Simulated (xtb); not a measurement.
# GFN0-xTB run of C2H5F2GaN (SMILES [CH2][N](C)[Ga]([F])[F])

What is the vertical doublet–quartet gap of C2H5F2GaN at GFN0-xTB? 

The results are computed with xtb 6.7.1.

20 further runs of the same task are left out: 20 set aside as unsound or not needed.

### 1 The molecule

The species is C2H5F2GaN (11 atoms), meant as a doublet with charge 0. As SMILES, `[CH2][N](C)[Ga]([F])[F]`. The coordinates come from a PBE0-D4/def2-TZVP relaxation. This is one conformer, not always the lowest.

Bond lengths: C1–N2 1.262 Å, N2–C3 1.445 Å, N2–Ga4 2.099 Å, Ga4–F5 1.788 Å, Ga4–F6 1.793 Å, C1–H7 1.092 Å, C1–H8 1.087 Å, C3–H9 1.092 Å, C3–H10 1.092 Å, C3–H11 1.093 Å. Some angles: C1–N2–C3 121.7°, C1–N2–Ga4 119.5°, C3–N2–Ga4 118.6°, N2–Ga4–F5 94.4°, N2–Ga4–F6 94.0°, F5–Ga4–F6 114.0°, N2–C1–H7 121.4°, N2–C1–H8 118.4°, N2–C3–H9 109.1°, N2–C3–H10 108.1°.

### 2 Energy and gradient at GFN0-xTB

mol.xyz

```xyz
11

C     -0.94780000    -0.91980000     0.48300000
N     -0.04770000    -0.07300000     0.22780000
C      1.32500000    -0.46770000     0.00990000
Ga    -0.56660000     1.94560000    -0.02350000
F      0.21300000     2.08840000    -1.62650000
F     -2.32760000     1.61400000    -0.09580000
H     -0.71900000    -1.98380000     0.56820000
H     -1.96910000    -0.56820000     0.60430000
H      1.95900000     0.01950000     0.75370000
H      1.62990000    -0.10380000    -0.97300000
H      1.45080000    -1.55140000     0.07190000
```

On the command line:

```console
$ xtb mol.xyz --gfn 0 --json -c 0 --uhf 1 --grad --parallel 1 > xtb.out 2> xtb.err
```

The log of the run:

```text
* xtb version 6.7.1
[...]
          :  # basis functions                  40          :
[...]
          :  # electrons                        35          :
[...]
 Zeroth order Hamiltonian       ...        0 min,  0.000 sec ( 15.959%)
[...]
         ::                     SUMMARY                     ::
         :::::::::::::::::::::::::::::::::::::::::::::::::::::
         :: total energy             -18.951990311460 Eh    ::
         :: gradient norm              0.044030126861 Eh/a0 ::
         :: HOMO-LUMO gap              1.003181320227 eV    ::
         ::.................................................::
         :: H0 energy                -18.947482517307 Eh    ::
         :: repulsion energy           0.153588926641 Eh    ::
         :: electrostat energy        -0.133459526738 Eh    ::
         :: -> Gsolv                   0.000000000000 Eh    ::
         ::    -> Gsasa                0.000000000000 Eh    ::
         ::    -> Gshift               0.000000000000 Eh    ::
         :: dispersion energy         -0.002903940461 Eh    ::
         :: short-range corr.         -0.021733253594 Eh    ::
         :: add. restraining           0.000000000000 Eh    ::
         :: total charge               0.000000000000 e     ::
         :::::::::::::::::::::::::::::::::::::::::::::::::::::
[...]
        18        1.0000           -0.3210978              -8.7375 (HOMO)
        19                         -0.2842315              -7.7343 (LUMO)
[...]
     #   Z          covCN         q      C6AA      α(0)
     1   6          2.812     0.014    29.207     8.826
     2   7          2.573    -0.594    34.098     8.741
     3   6          3.713     0.013    22.915     6.920
     4  31          2.170     0.722   234.517    33.536
     5   9          0.691    -0.268    12.021     3.995
     6   9          0.691    -0.270    12.050     4.000
     7   1          0.924     0.082     1.961     2.190
     8   1          0.925     0.104     1.750     2.069
     9   1          0.924     0.054     2.266     2.354
    10   1          0.924     0.081     1.973     2.197
    11   1          0.924     0.063     2.166     2.302
[...]
     #   Z sym  total        # sym  WBO       # sym  WBO       # sym  WBO
 ---------------------------------------------------------------------------
     1   6      3.905 --     2      1.889     8      0.967     7      0.963
     2   7      3.289 --     1      1.889     3      0.987     4      0.387
     3   6      3.948 --     2      0.987    11      0.975    10      0.969
                             9      0.968
     4  31      1.825 --     5      0.686     6      0.678     2      0.387
     5   9      0.707 --     4      0.686
     6   9      0.709 --     4      0.678
     7   1      0.984 --     1      0.963
     8   1      1.007 --     1      0.967
     9   1      0.989 --     3      0.968
    10   1      0.992 --     3      0.969
    11   1      0.976 --     3      0.975
 ---------------------------------------------------------------------------
[...]
          | TOTAL ENERGY              -18.951990311460 Eh   |
          | GRADIENT NORM               0.044030126861 Eh/α |
          | HOMO-LUMO GAP               1.003181320227 eV   |
           -------------------------------------------------
[...]
```

Standard error:

```text
normal termination of xtb
```

It took 0.022 s on 1 thread of Arm Neoverse V1, shared host.

### 3 The quartet

geom.xyz

```xyz
11

C     -0.947800    -0.919800     0.483000
N     -0.047700    -0.073000     0.227800
C      1.325000    -0.467700     0.009900
Ga    -0.566600     1.945600    -0.023500
F      0.213000     2.088400    -1.626500
F     -2.327600     1.614000    -0.095800
H     -0.719000    -1.983800     0.568200
H     -1.969100    -0.568200     0.604300
H      1.959000     0.019500     0.753700
H      1.629900    -0.103800    -0.973000
H      1.450800    -1.551400     0.071900
```

On the command line:

```console
$ xtb geom.xyz --grad -u 3 --gfn0 --parallel 1 > geom.out
```

The log of the run:

```text
* xtb version 6.7.1
[...]
[WARNING] Please study the warnings concerning your input carefully
-1- prog_main_parseArguments: The use of '--gfn0' is discouraged, please use '--gfn 0' next time
########################################################################
[...]
          :  # basis functions                  40          :
[...]
          :  # electrons                        35          :
[...]
 Zeroth order Hamiltonian       ...        0 min,  0.000 sec ( 15.897%)
[...]
         ::                     SUMMARY                     ::
         :::::::::::::::::::::::::::::::::::::::::::::::::::::
         :: total energy             -18.796783195464 Eh    ::
         :: gradient norm              0.217603204526 Eh/a0 ::
         :: HOMO-LUMO gap              3.558022147062 eV    ::
         ::.................................................::
         :: H0 energy                -18.792275401311 Eh    ::
         :: repulsion energy           0.153588926641 Eh    ::
         :: electrostat energy        -0.133459526738 Eh    ::
         :: -> Gsolv                   0.000000000000 Eh    ::
         ::    -> Gsasa                0.000000000000 Eh    ::
         ::    -> Gshift               0.000000000000 Eh    ::
         :: dispersion energy         -0.002903940461 Eh    ::
         :: short-range corr.         -0.021733253594 Eh    ::
         :: add. restraining           0.000000000000 Eh    ::
         :: total charge               0.000000000000 e     ::
         :::::::::::::::::::::::::::::::::::::::::::::::::::::
[...]
        19        1.0000           -0.2842315              -7.7343 (HOMO)
        20                         -0.1534766              -4.1763 (LUMO)
[...]
     #   Z          covCN         q      C6AA      α(0)
     1   6          2.812     0.014    29.207     8.826
     2   7          2.573    -0.594    34.098     8.741
     3   6          3.713     0.013    22.915     6.920
     4  31          2.170     0.722   234.517    33.536
     5   9          0.691    -0.268    12.021     3.995
     6   9          0.691    -0.270    12.050     4.000
     7   1          0.924     0.082     1.961     2.190
     8   1          0.925     0.104     1.750     2.069
     9   1          0.924     0.054     2.266     2.354
    10   1          0.924     0.081     1.973     2.197
    11   1          0.924     0.063     2.166     2.302
[...]
     #   Z sym  total        # sym  WBO       # sym  WBO       # sym  WBO
 ---------------------------------------------------------------------------
     1   6      3.431 --     2      1.458     8      0.965     7      0.959
     2   7      2.874 --     1      1.458     3      0.978     4      0.399
     3   6      3.943 --     2      0.978    11      0.973     9      0.973
                            10      0.972
     4  31      1.794 --     5      0.673     6      0.664     2      0.399
     5   9      0.741 --     4      0.673
     6   9      0.730 --     4      0.664
     7   1      0.978 --     1      0.959
     8   1      1.004 --     1      0.965
     9   1      0.994 --     3      0.973
    10   1      0.995 --     3      0.972
    11   1      0.974 --     3      0.973
 ---------------------------------------------------------------------------
[...]
          | TOTAL ENERGY              -18.796783195464 Eh   |
          | GRADIENT NORM               0.217603204526 Eh/α |
          | HOMO-LUMO GAP               3.558022147062 eV   |
           -------------------------------------------------
[...]
```

Standard error:

```text
normal termination of xtb
```

Run time: 0.022 s. Hardware: 1 thread of Arm Neoverse V1, shared host.

### 4 Results

At GFN0-xTB:

| quantity | value |
| --- | --- |
| doublet: total energy | -18.95199 Eh |
| doublet: dipole moment | 7.87 D |
| doublet: HOMO energy (partly filled) | -8.74 eV |
| doublet: LUMO energy | -7.73 eV |
| doublet: dispersion energy | -7.62 kJ/mol |
| doublet: largest force on an atom | 1.739 eV/Å |
| doublet: mean polarisability (D4 model) | 77.1 bohr³ |
| quartet: total energy | -18.79678 Eh |
| quartet: dipole moment | 6.09 D |
| quartet: HOMO energy (partly filled) | -7.73 eV |
| quartet: LUMO energy | -4.18 eV |
| quartet: dispersion energy | -7.62 kJ/mol |
| quartet: largest force on an atom | 7.781 eV/Å |
| quartet: mean polarisability (D4 model) | 77.1 bohr³ |
| vertical energy of the quartet above the doublet | 4.223 eV |

The method runs without spin polarisation, so open shells lack the exchange term that lowers high spin: such gaps come out too high and can have the wrong sign. The largest force (doublet) is 1.74 eV/Å: the shape isn't a stationary point for this species at this level. At this shape the quartet lies 4.22 eV (97 kcal/mol) above the doublet.
